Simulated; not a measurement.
CH₇AsBNO, SMILES BC[As](N)O, vertical spin-state energies

With the program through its Python package.

Typed at the interpreter:
```pycon
>>> from dataclasses import dataclass
>>> import dft
>>> @dataclass(frozen=True)
... class Options:
...     basis_set: str = 'cc-pVDZ'
...     functional: str = 'r2SCAN'
...
>>> settings = Options()
>>> GEOMETRY = '''
... B    -1.70710   -0.08090    1.06150
... C    -0.81290    0.60540   -0.04950
... As    1.03370    0.55690    0.56710
... N     1.37710   -1.27590    0.13240
... O     1.76790    1.14820   -1.03800
... H    -2.60770    0.62580    1.55080
... H    -1.58940   -1.16490    1.36490
... H    -0.88530    0.06810   -1.00760
... H    -1.10160    1.68200   -0.16920
... H     2.33330   -1.46910    0.17160
... H     0.96930   -1.44480   -0.82290
... H     1.29960    0.69400   -1.72720
... '''
>>> mol = dft.Crystal.molecule()
>>> for line in GEOMETRY.strip().splitlines():
...     symbol, *xyz = line.split()
...     mol = mol.atom(symbol, [float(v) for v in xyz])
...
>>> calculation = mol.calculation().basis(gaussian=settings.basis_set).functional(settings.functional)
>>> found = {}
>>> for unpaired in [0, 2]:
...     data = calculation.spin('collinear', total=unpaired).run().report
...     s = unpaired / 2
...     found[unpaired] = data['free_energy_ev']
...     print(f'2S+1 = {unpaired + 1}: E = {found[unpaired]:.5f} eV, <S^2> = {abs(data["mean_field"]["state"]["spin_squared"]):.3f} (pure state {s * (s + 1):.2f})')
...
2S+1 = 1: E = -66201.07173 eV, <S^2> = 0.000 (pure state 0.00)
2S+1 = 3: E = -66197.29409 eV, <S^2> = 2.007 (pure state 2.00)
>>> lowest = min(found, key=found.get)
>>> for unpaired, e in found.items():
...     print(f'multiplicity {unpaired + 1}: {96.485332 * (e - found[lowest]):.1f} kJ/mol above the lowest')
...
multiplicity 1: 0.0 kJ/mol above the lowest
multiplicity 3: 364.5 kJ/mol above the lowest
```

In order: multiplicity 1 (+0.00 eV) and multiplicity 3 (+3.78 eV), all at the one geometry.

Notes:
- Total energies depend on the basis set; only differences at equal settings carry meaning.
- The geometry is a force-field or estimated start, not a minimum of this method, and the basis set is short of its limit. All parts are taken at fixed geometry, without zero-point energy.
- The whole script took 42 s on 1 thread of Intel(R) Xeon(R) 6975P-C (Granite Rapids), on a shared host, peak memory 0.47 GiB.

(Lines on the test bed's own set-up are left out of the output.)
